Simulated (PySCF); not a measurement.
# CH₃GeN: NMR shieldings, spin-spin couplings, relativistic core levels, part 2 of 2

PySCF 2.14.0. Atoms count from 0. The steps go on from the part before.

## 6. NMR shieldings: PBE0/pcJ-1 Ge:dyall-v2z, spin-free

The job: settings as JSON, then the geometry in Å.

```
{"job": {"kind": "hnmr", "xc": "PBE0", "basis": {"default": "pcJ-1", "Ge": "dyall-v2z"}, "rel": "sf"}, "charge": 0, "multiplicity": 1}
N      2.468229     0.205690     0.026087
C      1.313228     0.108584     0.009570
Ge    -0.604772    -0.056682    -0.015901
H     -1.156658     1.210120    -0.674098
H     -0.933989    -1.310567    -0.829857
H     -1.061596    -0.187365     1.439191
```

With the program's defaults for keys left out, this is: PBE0/pcJ-1 Ge:dyall-v2z GIAO NMR shielding, spin-free X2C, Gaussian nuclei, gas phase.

Output:

```text
spin-free SCF
coarse grid: 25136 points
cycle   1  E = -2193.0940709569  dE =  7.860e-02  |g| = 5.356e-01  |ddm| = 2.031e+00
cycle   2  E = -2192.9545667103  dE =  1.395e-01  |g| = 1.029e+00  |ddm| = 8.174e-01
cycle   3  E = -2193.1321595729  dE = -1.776e-01  |g| = 1.773e-01  |ddm| = 5.718e-01
cycle   4  E = -2193.1364121305  dE = -4.253e-03  |g| = 8.597e-02  |ddm| = 1.137e-01
cycle   5  E = -2193.1375642478  dE = -1.152e-03  |g| = 9.375e-03  |ddm| = 4.061e-02
cycle   6  E = -2193.1375873664  dE = -2.312e-05  |g| = 1.509e-03  |ddm| = 9.091e-03
cycle   7  E = -2193.1375877425  dE = -3.761e-07  |g| = 3.992e-04  |ddm| = 1.358e-03
final grid: 51360 points
cycle   8  E = -2193.1377006021  dE = -3.543e-08  |g| = 8.072e-04  |ddm| = 6.424e-04
cycle   9  E = -2193.1377004204  dE =  1.817e-07  |g| = 1.254e-03  |ddm| = 8.160e-04
cycle  10  E = -2193.1377006353  dE = -2.149e-07  |g| = 3.281e-04  |ddm| = 6.659e-04
cycle  11  E = -2193.1377006537  dE = -1.843e-08  |g| = 1.703e-04  |ddm| = 2.308e-04
cycle  12  E = -2193.1377006575  dE = -3.837e-09  |g| = 1.386e-05  |ddm| = 6.649e-05
converged SCF energy = -2193.1377006575
check of the scalar solution
cycle   1  E = -2193.1377006575  dE = -2.193e+03  |FDS-SDF| = 1.386e-05
cycle   2  E = -2193.1377006575  dE = -6.821e-12  |FDS-SDF| = 1.439e-05
converged, E = -2193.1377006575

Field gradients (au) and densities at the nuclei (bohr^-3)
atom        Vxx        Vyy        Vzz        centre      nuclear mean
  0 N      0.5312     0.5316    -1.0628        205.446        205.441
  1 C      0.1852     0.1853    -0.3705        126.266        126.264
  2 Ge    -0.6636    -0.6641     1.3277      29253.512      29224.136
  3 H     -0.0665    -0.0696     0.1360          0.405          0.405
  4 H     -0.0664    -0.0695     0.1359          0.405          0.405
  5 H     -0.0664    -0.0695     0.1360          0.405          0.405
without picture change
  2 Ge                           1.3700                     45023.926

Core orbital energies (eV)
atom   shell        mean    spread
  2 Ge 1s       -11007.314   0.000
  2 Ge 2s        -1392.064   0.000
  2 Ge 3s         -177.503   0.000
  2 Ge 4s          -17.790   0.000
  2 Ge 2p        -1215.419   0.026
  2 Ge 3p         -122.980   0.087
  2 Ge 3d          -33.765   0.154

Shielding tensors (ppm)
atom      isotropic    diamagn.    paramagn.     s11        s22        s33       span
  0 N      -107.37      338.64     -446.01    -314.82    -314.75     307.46     622.28
  1 C        62.04      259.14     -197.10     -52.31     -52.30     290.73     343.04
  2 Ge     1638.05     2767.19    -1129.13    1632.98    1633.60    1647.59      14.61
  3 H        26.78       27.03       -0.25      20.51      22.07      37.77      17.26
  4 H        26.78       27.03       -0.25      20.51      22.07      37.76      17.25
  5 H        26.78       27.04       -0.26      20.51      22.07      37.76      17.25
```

It took 12 s on 1 thread of Arm Neoverse V1, shared host; peak memory 0.84 GiB.

## 7. NMR shieldings: PBE0/pcJ-1 Ge:dyall-v2z, non-relativistic

The job: settings as JSON, then the geometry in Å.

```
{"job": {"kind": "hnmr", "xc": "PBE0", "basis": {"default": "pcJ-1", "Ge": "dyall-v2z"}, "rel": "nr"}, "charge": 0, "multiplicity": 1}
N      2.468229     0.205690     0.026087
C      1.313228     0.108584     0.009570
Ge    -0.604772    -0.056682    -0.015901
H     -1.156658     1.210120    -0.674098
H     -0.933989    -1.310567    -0.829857
H     -1.061596    -0.187365     1.439191
```

Level: PBE0/pcJ-1 Ge:dyall-v2z GIAO NMR shielding, non-relativistic, Gaussian nuclei, gas phase.

Output:

```text
non-relativistic SCF
coarse grid: 25136 points
cycle   1  E = -2171.1955306632  dE = -1.275e+01  |g| = 1.857e+00  |ddm| = 2.067e+00
cycle   2  E = -2171.0242866086  dE =  1.712e-01  |g| = 1.604e+00  |ddm| = 9.066e-01
cycle   3  E = -2171.1377790879  dE = -1.135e-01  |g| = 8.795e-01  |ddm| = 9.559e-01
cycle   4  E = -2171.2478716104  dE = -1.101e-01  |g| = 3.958e-01  |ddm| = 5.514e-01
cycle   5  E = -2171.2748337346  dE = -2.696e-02  |g| = 3.397e-02  |ddm| = 1.908e-01
cycle   6  E = -2171.2750397778  dE = -2.060e-04  |g| = 5.414e-03  |ddm| = 2.123e-02
cycle   7  E = -2171.2750466264  dE = -6.849e-06  |g| = 1.449e-03  |ddm| = 4.956e-03
final grid: 51360 points
cycle   8  E = -2171.2750438733  dE =  6.604e-07  |g| = 2.400e-03  |ddm| = 2.195e-03
cycle   9  E = -2171.2750396009  dE =  4.272e-06  |g| = 5.175e-03  |ddm| = 3.649e-03
cycle  10  E = -2171.2750449186  dE = -5.318e-06  |g| = 7.055e-04  |ddm| = 2.645e-03
cycle  11  E = -2171.2750450045  dE = -8.585e-08  |g| = 8.666e-05  |ddm| = 3.894e-04
cycle  12  E = -2171.2750450054  dE = -9.190e-10  |g| = 5.157e-06  |ddm| = 4.445e-05
converged SCF energy = -2171.2750450054
check of the scalar solution
cycle   1  E = -2171.2750450054  dE = -2.171e+03  |FDS-SDF| = 5.157e-06
cycle   2  E = -2171.2750450054  dE =  2.728e-11  |FDS-SDF| = 7.982e-06
converged, E = -2171.2750450054

Field gradients (au) and densities at the nuclei (bohr^-3)
atom        Vxx        Vyy        Vzz        centre      nuclear mean
  0 N      0.5346     0.5350    -1.0695        204.155        204.149
  1 C      0.1873     0.1873    -0.3746        125.692        125.690
  2 Ge    -0.6388    -0.6394     1.2783      22239.548      22225.702
  3 H     -0.0683    -0.0713     0.1396          0.408          0.408
  4 H     -0.0682    -0.0713     0.1395          0.408          0.408
  5 H     -0.0682    -0.0713     0.1395          0.408          0.408

Core orbital energies (eV)
atom   shell        mean    spread
  2 Ge 1s       -10859.323   0.000
  2 Ge 2s        -1358.175   0.000
  2 Ge 3s         -171.939   0.000
  2 Ge 4s          -17.572   0.000
  2 Ge 2p        -1207.917   0.026
  2 Ge 3p         -121.730   0.089
  2 Ge 3d          -34.583   0.151

Shielding tensors (ppm)
atom      isotropic    diamagn.    paramagn.     s11        s22        s33       span
  0 N      -109.54      338.59     -448.13    -317.83    -317.76     306.98     624.80
  1 C        62.32      259.23     -196.91     -51.90     -51.90     290.75     342.65
  2 Ge     1634.71     2756.82    -1122.11    1630.11    1630.71    1643.32      13.22
  3 H        26.97       27.24       -0.26      20.72      22.28      37.92      17.20
  4 H        26.97       27.23       -0.26      20.72      22.29      37.91      17.19
  5 H        26.97       27.24       -0.27      20.72      22.28      37.91      17.19
```

It took 10 s on 1 thread of Arm Neoverse V1, shared host; peak memory 0.86 GiB.

## 8. Spin-spin couplings: PBE0/pcJ-1 Ge:dyall-v2z, non-relativistic

The job: settings as JSON, then the geometry in Å.

```
{"job": {"kind": "hj", "xc": "PBE0", "basis": {"default": "pcJ-1", "Ge": "dyall-v2z"}, "rel": "nr", "atoms": [2]}, "charge": 0, "multiplicity": 1}
N      2.468229     0.205690     0.026087
C      1.313228     0.108584     0.009570
Ge    -0.604772    -0.056682    -0.015901
H     -1.156658     1.210120    -0.674098
H     -0.933989    -1.310567    -0.829857
H     -1.061596    -0.187365     1.439191
```

Method: PBE0/pcJ-1 Ge:dyall-v2z indirect spin-spin coupling, non-relativistic, Gaussian nuclei, gas phase.

Output:

```text
non-relativistic SCF
coarse grid: 25136 points
cycle   1  E = -2171.1955306632  dE = -1.275e+01  |g| = 1.857e+00  |ddm| = 2.067e+00
cycle   2  E = -2171.0242866086  dE =  1.712e-01  |g| = 1.604e+00  |ddm| = 9.066e-01
cycle   3  E = -2171.1377790879  dE = -1.135e-01  |g| = 8.795e-01  |ddm| = 9.559e-01
cycle   4  E = -2171.2478716104  dE = -1.101e-01  |g| = 3.958e-01  |ddm| = 5.514e-01
cycle   5  E = -2171.2748337346  dE = -2.696e-02  |g| = 3.397e-02  |ddm| = 1.908e-01
cycle   6  E = -2171.2750397778  dE = -2.060e-04  |g| = 5.414e-03  |ddm| = 2.123e-02
cycle   7  E = -2171.2750466264  dE = -6.849e-06  |g| = 1.449e-03  |ddm| = 4.956e-03
final grid: 51360 points
cycle   8  E = -2171.2750438733  dE =  6.604e-07  |g| = 2.400e-03  |ddm| = 2.195e-03
cycle   9  E = -2171.2750396009  dE =  4.272e-06  |g| = 5.175e-03  |ddm| = 3.649e-03
cycle  10  E = -2171.2750449186  dE = -5.318e-06  |g| = 7.055e-04  |ddm| = 2.645e-03
cycle  11  E = -2171.2750450045  dE = -8.585e-08  |g| = 8.666e-05  |ddm| = 3.894e-04
cycle  12  E = -2171.2750450054  dE = -9.190e-10  |g| = 5.157e-06  |ddm| = 4.445e-05
converged SCF energy = -2171.2750450054
two-component SCF
cycle   1  E = -2171.2750450054  dE = -2.171e+03  |FDS-SDF| = 5.157e-06
cycle   2  E = -2171.2750450054  dE =  2.365e-11  |FDS-SDF| = 7.982e-06
converged, E = -2171.2750450054

Indirect spin-spin couplings
  i        j     bonds      J/Hz   K/1e19 T2/J   anisotropy/Hz
  2  73Ge   0  15N    2       -1.60      -37.60         3.1
  2  73Ge   1  13C    1      -21.48      203.25       -26.0
  2  73Ge   3   1H    1     -100.57      239.28       -14.5
  2  73Ge   4   1H    1     -100.44      238.99       -14.5
  2  73Ge   5   1H    1     -100.47      239.06       -14.5
```

Run time: 20 s. Hardware: 1 thread of Arm Neoverse V1, shared host; peak memory 0.62 GiB.

## 9. Shieldings side by side

```csv
run,Ge2,N0,C1,H4,H5,H3,time
"step 3, PBE0/pcJ-1 Ge:dyall-v2z, spin–orbit",1829.8,-105.6,64.6,26.8,26.8,26.8,34 s
"step 6, PBE0/pcJ-1 Ge:dyall-v2z, spin-free",1638.1,-107.4,62.0,26.8,26.8,26.8,12 s
"step 7, PBE0/pcJ-1 Ge:dyall-v2z, non-relativistic",1634.7,-109.5,62.3,27.0,27.0,27.0,10 s
```

## 10. Results

The summary covers parts 1 to 2.

| quantity | value |
| --- | --- |
| point group | C3v |
| rotational constants (main isotopes) | 78.02, 3.59, 3.59 GHz |
| energy from spin-orbit coupling (step 3, PBE0/pcJ-1 Ge:dyall-v2z, spin–orbit) | -0.0430 Eh |
| shieldings (step 3, PBE0/pcJ-1 Ge:dyall-v2z, spin–orbit) | N0 -105.6, C1 64.6, Ge2 1829.8, H3 26.8, H4 26.8, H5 26.8 ppm |
| energy from spin-orbit coupling (step 4, PBE0/pcJ-1 Ge:dyall-v2z, spin–orbit) | -0.0430 Eh |
| largest reduced coupling (step 4, PBE0/pcJ-1 Ge:dyall-v2z, spin–orbit) | Ge2–H3: J = -111.9 Hz, K = 266·10¹⁹ T²/J |
| Ge2 2p3/2 binding energy (step 5, PBE0/pcJ-1 Ge:dyall-v2z, spin–orbit) | 1222.1 eV, 2p1/2 1253.9 eV |
| energy from spin-orbit coupling (step 5, PBE0/pcJ-1 Ge:dyall-v2z, spin–orbit) | -0.0430 Eh |
| shieldings (step 6, PBE0/pcJ-1 Ge:dyall-v2z, spin-free) | N0 -107.4, C1 62.0, Ge2 1638.1, H3 26.8, H4 26.8, H5 26.8 ppm |
| shieldings (step 7, PBE0/pcJ-1 Ge:dyall-v2z, non-relativistic) | N0 -109.5, C1 62.3, Ge2 1634.7, H3 27.0, H4 27.0, H5 27.0 ppm |
| largest reduced coupling (step 8, PBE0/pcJ-1 Ge:dyall-v2z, non-relativistic) | Ge2–H3: J = -100.6 Hz, K = 239·10¹⁹ T²/J |

What this shows: The optimisation took 6 steps and gained 0.073 eV; among the close pairs (by a distance rule), Ge2–H3 changed most, from 1.476 to 1.531 Å. No frequency check was run at this level, so the end point may be a saddle. In step 3, N0 has the widest tensor, 622 ppm. Ge2 moves most between the runs, by 195 ppm; the labels say what changes from run to run.
